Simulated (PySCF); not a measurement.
# C2H10BNSi: core binding energies at several levels of theory, part 2 of 3

PySCF 2.14.0. Atoms count from 0. Earlier steps stand in the parts before.

## Step 6: Core-electron binding energies: PBE, X2C

The job: settings as JSON, then the geometry in Å.

```
{"job": {"kind": "xps", "xc": "PBE"}, "charge": 0, "multiplicity": 1}
C     -1.634685    -0.926993    -0.219974
Si    -0.178584     0.102782     0.411708
C     -0.557794     1.935033     0.132164
B      1.538214    -0.438461    -0.510892
N      2.621003    -0.939352     0.202090
H     -2.577243    -0.619397     0.260023
H     -1.749811    -0.800912    -1.308320
H     -1.486233    -1.999373    -0.019182
H     -0.057821    -0.124713     1.898972
H     -1.494202     2.225724     0.634162
H      0.248246     2.578758     0.516933
H     -0.670553     2.143365    -0.943769
H      1.665317    -0.342571    -1.716177
H      3.492509    -1.221936    -0.230418
H      2.614483    -1.058071     1.208057
```

With the program's defaults for keys left out, this is: delta-SCF UKS PBE, pcX-2 on the ionised atom, pcseg-1 elsewhere, spin-free X2C.

Log:

```text
ground state, core basis on atom 0 (C), 155 functions
  cycle   1  E = -451.46552657  |g| = 6.61e-01
  cycle   2  E = -451.30906727  |g| = 1.00e+00
  cycle   3  E = -451.58207404  |g| = 9.19e-02
  cycle   4  E = -451.58418132  |g| = 4.58e-02
  cycle   5  E = -451.58467916  |g| = 1.74e-02
  cycle   6  E = -451.58475470  |g| = 3.49e-03
  cycle   7  E = -451.58475726  |g| = 6.89e-04
  cycle   8  E = -451.58475732  |g| = 1.88e-04
  E(ground) = -451.58472827 Eh
hole in C 1s of atom 0
  cycle   1  E = -440.40321188  |g| = 1.52e+00
  cycle   2  E = -439.53519474  |g| = 1.96e+00
  cycle   3  E = -440.91523393  |g| = 3.41e-01
  cycle   4  E = -440.94512471  |g| = 2.15e-01
  cycle   5  E = -440.96506543  |g| = 7.72e-02
  cycle   6  E = -440.96772869  |g| = 2.20e-02
  cycle   7  E = -440.96799352  |g| = 4.94e-03
  cycle   8  E = -440.96800489  |g| = 1.73e-03
  cycle   9  E = -440.96800596  |g| = 3.80e-04
  E(ion) = -440.96792124 Eh   <S^2> = 0.7606   hole on atom = 1.000   binding energy = 288.898 eV
ground state, core basis on atom 1 (Si), 166 functions
  cycle   1  E = -451.65237105  |g| = 2.67e-01
  cycle   2  E = -451.65240386  |g| = 4.01e-02
  cycle   3  E = -451.65234586  |g| = 3.41e-02
  cycle   4  E = -451.65252030  |g| = 1.29e-02
  cycle   5  E = -451.65256080  |g| = 2.45e-03
  cycle   6  E = -451.65256075  |g| = 4.01e-04
  E(ground) = -451.65273233 Eh
hole in Si 1s of atom 1
  cycle   1  E = -382.86780487  |g| = 4.42e+00
  cycle   2  E = -382.69544354  |g| = 2.39e+00
  cycle   3  E = -383.38325488  |g| = 9.80e-01
  cycle   4  E = -383.80618463  |g| = 5.45e-01
  cycle   5  E = -383.91966222  |g| = 2.90e-01
  cycle   6  E = -383.96163069  |g| = 2.99e-02
  cycle   7  E = -383.96177129  |g| = 2.41e-02
  cycle   8  E = -383.96209005  |g| = 2.71e-03
  cycle   9  E = -383.96209499  |g| = 7.53e-04
  cycle  10  E = -383.96209509  |g| = 1.86e-04
  E(ion) = -383.96225732 Eh   <S^2> = 0.7514   hole on atom = 1.000   binding energy = 1841.952 eV
hole in Si 2p of atom 1
  cycle   1  E = -447.45480811  |g| = 1.24e+00
  cycle   2  E = -447.12797112  |g| = 1.31e+00
  cycle   3  E = -447.70908929  |g| = 3.85e-01
  cycle   4  E = -447.77011411  |g| = 2.19e-01
  cycle   5  E = -447.78989561  |g| = 7.42e-02
  cycle   6  E = -447.79282257  |g| = 1.56e-02
  cycle   7  E = -447.79295667  |g| = 2.62e-03
  cycle   8  E = -447.79296095  |g| = 9.06e-04
  cycle   9  E = -447.79296215  |g| = 2.34e-04
  E(ion) = -447.79310169 Eh   <S^2> = 0.7517   hole on atom = 1.002   binding energy = 105.026 eV
  2p3/2 = 104.842 eV   2p1/2 = 105.466 eV
ground state, core basis on atom 3 (B), 155 functions
  cycle   1  E = -451.57994466  |g| = 5.70e-02
  cycle   2  E = -451.57990817  |g| = 1.92e-02
  cycle   3  E = -451.57984932  |g| = 2.49e-02
  cycle   4  E = -451.58001359  |g| = 6.64e-03
  cycle   5  E = -451.58002495  |g| = 7.15e-04
  cycle   6  E = -451.58002653  |g| = 2.76e-04
  E(ground) = -451.57990846 Eh
hole in B 1s of atom 3
  cycle   1  E = -444.01303958  |g| = 1.18e+00
  cycle   2  E = -441.80807260  |g| = 2.02e+00
  cycle   3  E = -444.18582061  |g| = 6.39e-01
  cycle   4  E = -444.33377553  |g| = 4.67e-01
  cycle   5  E = -444.42216720  |g| = 2.01e-01
  cycle   6  E = -444.43971302  |g| = 6.26e-02
  cycle   7  E = -444.44168604  |g| = 9.93e-03
  cycle   8  E = -444.44175864  |g| = 3.77e-03
  cycle   9  E = -444.44176997  |g| = 1.65e-03
  cycle  10  E = -444.44177430  |g| = 6.31e-04
  cycle  11  E = -444.44177516  |g| = 1.89e-04
  E(ion) = -444.44160611 Eh   <S^2> = 0.7796   hole on atom = 1.000   binding energy = 194.243 eV
ground state, core basis on atom 4 (N), 155 functions
  cycle   1  E = -451.59656407  |g| = 9.11e-02
  cycle   2  E = -451.59631327  |g| = 3.94e-02
  cycle   3  E = -451.59582609  |g| = 6.17e-02
  cycle   4  E = -451.59663938  |g| = 4.09e-03
  cycle   5  E = -451.59664654  |g| = 2.82e-04
  E(ground) = -451.59640602 Eh
hole in N 1s of atom 4
  cycle   1  E = -436.03560729  |g| = 1.88e+00
  cycle   2  E = -432.40220855  |g| = 2.98e+00
  cycle   3  E = -436.43188209  |g| = 6.55e-01
  cycle   4  E = -436.49528910  |g| = 6.10e-01
  cycle   5  E = -436.72013058  |g| = 1.47e-01
  cycle   6  E = -436.73158371  |g| = 4.06e-02
  cycle   7  E = -436.73269298  |g| = 1.18e-02
  cycle   8  E = -436.73278157  |g| = 1.57e-03
  cycle   9  E = -436.73278291  |g| = 4.41e-04
  E(ion) = -436.73259205 Eh   <S^2> = 0.7584   hole on atom = 1.000   binding energy = 404.465 eV
```

Run time: 22 s. Hardware: 1 thread of Arm Neoverse V1, shared host; peak memory 0.59 GiB.

Binding energies by hole, beside the orbital energy of the ground state; the difference holds orbital relaxation and, for a density functional, its self-interaction error:

```tsv
hole	stands for	environment	ΔSCF (eV; 2p as the shell's mean)	−ε (eV)	⟨S²⟩
C1s on C0	C0, C2	methyl carbon bonded to Si	288.90	268.4	0.761
Si1s on Si1	Si1	silicon bonded to 2 C, B, H	1841.95	1782.4	0.751
Si2p on Si1	Si1	silicon bonded to 2 C, B, H	105.05	93.0	0.752
B1s on B3	B3	boron bonded to N, Si, H	194.24	176.5	0.780
N1s on N4	N4	nitrogen bonded to B, 2 H	404.46	381.0	0.758
```

Each hole run stands for the others of its class of like atoms.

With the spin-orbit splitting: Si1 2p3/2 104.84, 2p1/2 105.47 eV. The table gives each 2p level as the mean over the whole 2p shell (two parts 2p3/2, one part 2p1/2), which differs a little from the single hole in the log.

## Step 7: Core-electron binding energies: HF, X2C

Settings changed since step 6:

```diff
@@ -1,2 +1,2 @@
-{"job": {"kind": "xps", "xc": "PBE"}, "charge": 0, "multiplicity": 1}
+{"job": {"kind": "xps", "xc": "HF"}, "charge": 0, "multiplicity": 1}
 C     -1.634685    -0.926993    -0.219974
```

Method: delta-SCF UKS HF, pcX-2 on the ionised atom, pcseg-1 elsewhere, spin-free X2C.

Log:

```text
ground state, core basis on atom 0 (C), 155 functions
  cycle   1  E = -450.19199846  |g| = 3.52e-01
  cycle   2  E = -450.24267394  |g| = 8.92e-02
  cycle   3  E = -450.24678790  |g| = 1.91e-02
  cycle   4  E = -450.24692075  |g| = 6.98e-03
  cycle   5  E = -450.24693835  |g| = 1.56e-03
  cycle   6  E = -450.24693992  |g| = 4.15e-04
  E(ground) = -450.24693992 Eh
hole in C 1s of atom 0
  cycle   1  E = -439.04503310  |g| = 1.49e+00
  cycle   2  E = -439.40944956  |g| = 7.60e-01
  cycle   3  E = -439.60012026  |g| = 9.75e-02
  cycle   4  E = -439.60419705  |g| = 2.02e-02
  cycle   5  E = -439.60476819  |g| = 1.26e-02
  cycle   6  E = -439.60508824  |g| = 6.23e-03
  cycle   7  E = -439.60517374  |g| = 2.06e-03
  cycle   8  E = -439.60518172  |g| = 7.12e-04
  cycle   9  E = -439.60518239  |g| = 2.47e-04
  E(ion) = -439.60518239 Eh   <S^2> = 0.7845   hole on atom = 1.000   binding energy = 289.577 eV
ground state, core basis on atom 1 (Si), 166 functions
  cycle   1  E = -450.31601273  |g| = 7.24e-02
  cycle   2  E = -450.31619473  |g| = 6.80e-03
  cycle   3  E = -450.31620435  |g| = 1.99e-03
  cycle   4  E = -450.31620569  |g| = 6.41e-04
  cycle   5  E = -450.31620590  |g| = 1.48e-04
  E(ground) = -450.31620590 Eh
hole in Si 1s of atom 1
  cycle   1  E = -381.41496506  |g| = 4.32e+00
  cycle   2  E = -382.35999753  |g| = 1.02e+00
  cycle   3  E = -382.47080401  |g| = 9.60e-02
  cycle   4  E = -382.47400654  |g| = 2.44e-02
  cycle   5  E = -382.47431636  |g| = 6.96e-03
  cycle   6  E = -382.47436209  |g| = 3.17e-03
  cycle   7  E = -382.47437763  |g| = 1.63e-03
  cycle   8  E = -382.47438524  |g| = 7.86e-04
  cycle   9  E = -382.47438705  |g| = 3.38e-04
  E(ion) = -382.47438705 Eh   <S^2> = 0.7548   hole on atom = 1.000   binding energy = 1846.070 eV
hole in Si 2p of atom 1
  cycle   1  E = -446.12485026  |g| = 1.21e+00
  cycle   2  E = -446.41333161  |g| = 4.15e-01
  cycle   3  E = -446.45101225  |g| = 3.62e-02
  cycle   4  E = -446.45183869  |g| = 1.63e-02
  cycle   5  E = -446.45205116  |g| = 7.13e-03
  cycle   6  E = -446.45213215  |g| = 3.92e-03
  cycle   7  E = -446.45216913  |g| = 1.85e-03
  cycle   8  E = -446.45217991  |g| = 6.00e-04
  cycle   9  E = -446.45218065  |g| = 2.19e-04
  E(ion) = -446.45218065 Eh   <S^2> = 0.7618   hole on atom = 1.002   binding energy = 105.145 eV
  2p3/2 = 104.940 eV   2p1/2 = 105.534 eV
ground state, core basis on atom 3 (B), 155 functions
  cycle   1  E = -450.24184570  |g| = 2.49e-02
  cycle   2  E = -450.24194663  |g| = 3.59e-03
  cycle   3  E = -450.24195179  |g| = 1.09e-03
  cycle   4  E = -450.24195220  |g| = 3.67e-04
  E(ground) = -450.24195220 Eh
hole in B 1s of atom 3
  cycle   1  E = -442.65835250  |g| = 1.15e+00
  cycle   2  E = -442.95050742  |g| = 5.16e-01
  cycle   3  E = -443.06024444  |g| = 1.41e-01
  cycle   4  E = -443.06908593  |g| = 3.92e-02
  cycle   5  E = -443.07012862  |g| = 1.56e-02
  cycle   6  E = -443.07076852  |g| = 1.20e-02
  cycle   7  E = -443.07140828  |g| = 1.05e-02
  cycle   8  E = -443.07203909  |g| = 9.73e-03
  cycle   9  E = -443.07300666  |g| = 8.74e-03
  cycle  10  E = -443.07449020  |g| = 6.23e-03
  cycle  11  E = -443.07439476  |g| = 3.96e-03
  cycle  12  E = -443.07452947  |g| = 5.02e-03
  cycle  13  E = -443.07461302  |g| = 8.35e-04
  cycle  14  E = -443.07461820  |g| = 7.04e-04
  cycle  15  E = -443.07462035  |g| = 9.81e-05
  E(ion) = -443.07462035 Eh   <S^2> = 1.0391   hole on atom = 1.000   binding energy = 195.033 eV
ground state, core basis on atom 4 (N), 155 functions
  cycle   1  E = -450.25838816  |g| = 2.75e-02
  cycle   2  E = -450.25843869  |g| = 3.71e-03
  cycle   3  E = -450.25844153  |g| = 2.14e-03
  cycle   4  E = -450.25844243  |g| = 3.06e-04
  E(ground) = -450.25844243 Eh
hole in N 1s of atom 4
  cycle   1  E = -434.68755428  |g| = 1.84e+00
  cycle   2  E = -435.12637324  |g| = 9.83e-01
  cycle   3  E = -435.37604609  |g| = 9.95e-02
  cycle   4  E = -435.37978040  |g| = 2.13e-02
  cycle   5  E = -435.38035787  |g| = 1.04e-02
  cycle   6  E = -435.38053134  |g| = 3.78e-03
  cycle   7  E = -435.38055386  |g| = 1.50e-03
  cycle   8  E = -435.38055728  |g| = 3.85e-04
  E(ion) = -435.38055728 Eh   <S^2> = 0.7753   hole on atom = 1.000   binding energy = 404.848 eV
```

It took 23 s on 1 thread of Arm Neoverse V1, shared host; peak memory 0.66 GiB.

Binding energies by hole, beside the orbital energy of the ground state; the difference holds orbital relaxation and, for a density functional, its self-interaction error:

```tsv
hole	stands for	environment	ΔSCF (eV; 2p as the shell's mean)	−ε (eV)	⟨S²⟩
C1s on C0	C0, C2	methyl carbon bonded to Si	289.58	304.8	0.784
Si1s on Si1	Si1	silicon bonded to 2 C, B, H	1846.07	1874.9	0.755
Si2p on Si1	Si1	silicon bonded to 2 C, B, H	105.14	114.0	0.762
B1s on B3	B3	boron bonded to N, Si, H	195.03 (doubtful)	206.4	1.039
N1s on N4	N4	nitrogen bonded to B, 2 H	404.85	423.7	0.775
```

Each hole run stands for the others of its class of like atoms.

Doubtful: the ion did not converge, its hole moved, or its ⟨S²⟩ is well above 0.75.

With the spin-orbit splitting: Si1 2p3/2 104.94, 2p1/2 105.53 eV. The table gives each 2p level as the mean over the whole 2p shell (two parts 2p3/2, one part 2p1/2), which differs a little from the single hole in the log.

## Step 8: Core-electron binding energies: SCAN, X2C

Settings changed since step 7:

```diff
@@ -1,2 +1,2 @@
-{"job": {"kind": "xps", "xc": "HF"}, "charge": 0, "multiplicity": 1}
+{"job": {"kind": "xps", "basis": "pcX-1"}, "charge": 0, "multiplicity": 1}
 C     -1.634685    -0.926993    -0.219974
```

With the program's defaults for keys left out, this is: delta-SCF UKS SCAN, pcX-1 on the ionised atom, pcseg-1 elsewhere, spin-free X2C.

Log:

```text
ground state, core basis on atom 0 (C), 134 functions
  cycle   1  E = -451.75461032  |g| = 6.18e-01
  cycle   2  E = -451.68203047  |g| = 8.04e-01
  cycle   3  E = -451.85400179  |g| = 7.75e-02
  cycle   4  E = -451.85544631  |g| = 3.77e-02
  cycle   5  E = -451.85579529  |g| = 1.13e-02
  cycle   6  E = -451.85582679  |g| = 3.40e-03
  cycle   7  E = -451.85582898  |g| = 8.83e-04
  cycle   8  E = -451.85582970  |g| = 2.13e-04
  E(ground) = -451.89638588 Eh
hole in C 1s of atom 0
  cycle   1  E = -440.64242575  |g| = 1.50e+00
  cycle   2  E = -440.10060289  |g| = 1.70e+00
  cycle   3  E = -441.16771221  |g| = 3.17e-01
  cycle   4  E = -441.20127709  |g| = 1.28e-01
  cycle   5  E = -441.20787076  |g| = 6.02e-02
  cycle   6  E = -441.20951796  |g| = 1.66e-02
  cycle   7  E = -441.20967487  |g| = 3.93e-03
  cycle   8  E = -441.20968625  |g| = 1.81e-03
  cycle   9  E = -441.20968752  |g| = 7.10e-04
  cycle  10  E = -441.20968760  |g| = 3.06e-04
  E(ion) = -441.24901466 Eh   <S^2> = 0.7672   hole on atom = 1.000   binding energy = 289.730 eV
ground state, core basis on atom 1 (Si), 146 functions
  cycle   1  E = -451.95301583  |g| = 1.82e-01
  cycle   2  E = -451.95276067  |g| = 5.28e-02
  cycle   3  E = -451.95258668  |g| = 5.42e-02
  cycle   4  E = -451.95342077  |g| = 6.11e-03
  cycle   5  E = -451.95342558  |g| = 1.77e-03
  cycle   6  E = -451.95342461  |g| = 2.07e-04
  E(ground) = -451.95206536 Eh
hole in Si 1s of atom 1
  cycle   1  E = -383.06665817  |g| = 4.35e+00
  cycle   2  E = -383.24085024  |g| = 2.08e+00
  cycle   3  E = -383.80278050  |g| = 7.37e-01
  cycle   4  E = -384.06478006  |g| = 3.50e-01
  cycle   5  E = -384.11697782  |g| = 1.63e-01
  cycle   6  E = -384.13049014  |g| = 2.31e-02
  cycle   7  E = -384.13066546  |g| = 1.30e-02
  cycle   8  E = -384.13075591  |g| = 3.86e-03
  cycle   9  E = -384.13076490  |g| = 4.92e-04
  E(ion) = -384.13779820 Eh   <S^2> = 0.7522   hole on atom = 1.000   binding energy = 1845.320 eV
hole in Si 2p of atom 1
  cycle   1  E = -447.72333022  |g| = 1.23e+00
  cycle   2  E = -447.59389591  |g| = 1.09e+00
  cycle   3  E = -448.00159234  |g| = 2.94e-01
  cycle   4  E = -448.04144213  |g| = 1.47e-01
  cycle   5  E = -448.05062889  |g| = 4.97e-02
  cycle   6  E = -448.05199997  |g| = 9.29e-03
  cycle   7  E = -448.05204083  |g| = 4.14e-03
  cycle   8  E = -448.05205015  |g| = 6.43e-04
  cycle   9  E = -448.05204927  |g| = 3.14e-04
  E(ion) = -448.06241535 Eh   <S^2> = 0.7522   hole on atom = 1.002   binding energy = 105.843 eV
  2p3/2 = 105.656 eV   2p1/2 = 106.277 eV
ground state, core basis on atom 3 (B), 134 functions
  cycle   1  E = -451.85511879  |g| = 3.62e-02
  cycle   2  E = -451.85506548  |g| = 3.32e-02
  cycle   3  E = -451.85539978  |g| = 1.12e-02
  cycle   4  E = -451.85542753  |g| = 4.21e-03
  cycle   5  E = -451.85543235  |g| = 4.09e-04
  E(ground) = -451.89713063 Eh
hole in B 1s of atom 3
  cycle   1  E = -444.27050266  |g| = 1.16e+00
  cycle   2  E = -442.40175571  |g| = 1.83e+00
  cycle   3  E = -444.45123289  |g| = 6.00e-01
  cycle   4  E = -444.61392676  |g| = 3.69e-01
  cycle   5  E = -444.67194540  |g| = 1.69e-01
  cycle   6  E = -444.68545331  |g| = 4.42e-02
  cycle   7  E = -444.68656103  |g| = 1.15e-02
  cycle   8  E = -444.68673228  |g| = 7.41e-03
  cycle   9  E = -444.68682895  |g| = 4.58e-03
  cycle  10  E = -444.68689054  |g| = 2.66e-03
  cycle  11  E = -444.68692197  |g| = 1.19e-03
  cycle  12  E = -444.68692387  |g| = 6.92e-04
  cycle  13  E = -444.68692514  |g| = 3.42e-04
  E(ion) = -444.72899290 Eh   <S^2> = 0.8224   hole on atom = 1.000   binding energy = 195.055 eV
ground state, core basis on atom 4 (N), 134 functions
  cycle   1  E = -451.85686682  |g| = 3.48e-02
  cycle   2  E = -451.85631870  |g| = 5.81e-02
  cycle   3  E = -451.85706283  |g| = 4.64e-03
  cycle   4  E = -451.85706785  |g| = 9.52e-04
  cycle   5  E = -451.85706781  |g| = 2.01e-04
  E(ground) = -451.89550500 Eh
hole in N 1s of atom 4
  cycle   1  E = -436.26674808  |g| = 1.85e+00
  cycle   2  E = -435.40230792  |g| = 2.10e+00
  cycle   3  E = -436.85862979  |g| = 4.48e-01
  cycle   4  E = -436.90396492  |g| = 2.94e-01
  cycle   5  E = -436.95936032  |g| = 6.26e-02
  cycle   6  E = -436.96140858  |g| = 1.30e-02
  cycle   7  E = -436.96152173  |g| = 3.61e-03
  cycle   8  E = -436.96152996  |g| = 8.26e-04
  cycle   9  E = -436.96153091  |g| = 3.42e-04
  E(ion) = -436.99943812 Eh   <S^2> = 0.7640   hole on atom = 1.000   binding energy = 405.343 eV
```

Run time: 30 s. Hardware: 1 thread of Arm Neoverse V1, shared host; peak memory 0.56 GiB.

The holes in one table. −ε is the ground-state orbital energy:

```tsv
hole	stands for	environment	ΔSCF (eV; 2p as the shell's mean)	−ε (eV)	⟨S²⟩
C1s on C0	C0, C2	methyl carbon bonded to Si	289.73	272.8	0.767
Si1s on Si1	Si1	silicon bonded to 2 C, B, H	1845.32	1792.3	0.752
Si2p on Si1	Si1	silicon bonded to 2 C, B, H	105.86	95.2	0.752
B1s on B3	B3	boron bonded to N, Si, H	195.05	179.4	0.822
N1s on N4	N4	nitrogen bonded to B, 2 H	405.34	386.1	0.764
```

Each hole run stands for the others of its class of like atoms.

With the spin-orbit splitting: Si1 2p3/2 105.66, 2p1/2 106.28 eV. The table gives each 2p level as the mean over the whole 2p shell (two parts 2p3/2, one part 2p1/2), which differs a little from the single hole in the log.

(Continued in part 3 of 3.)
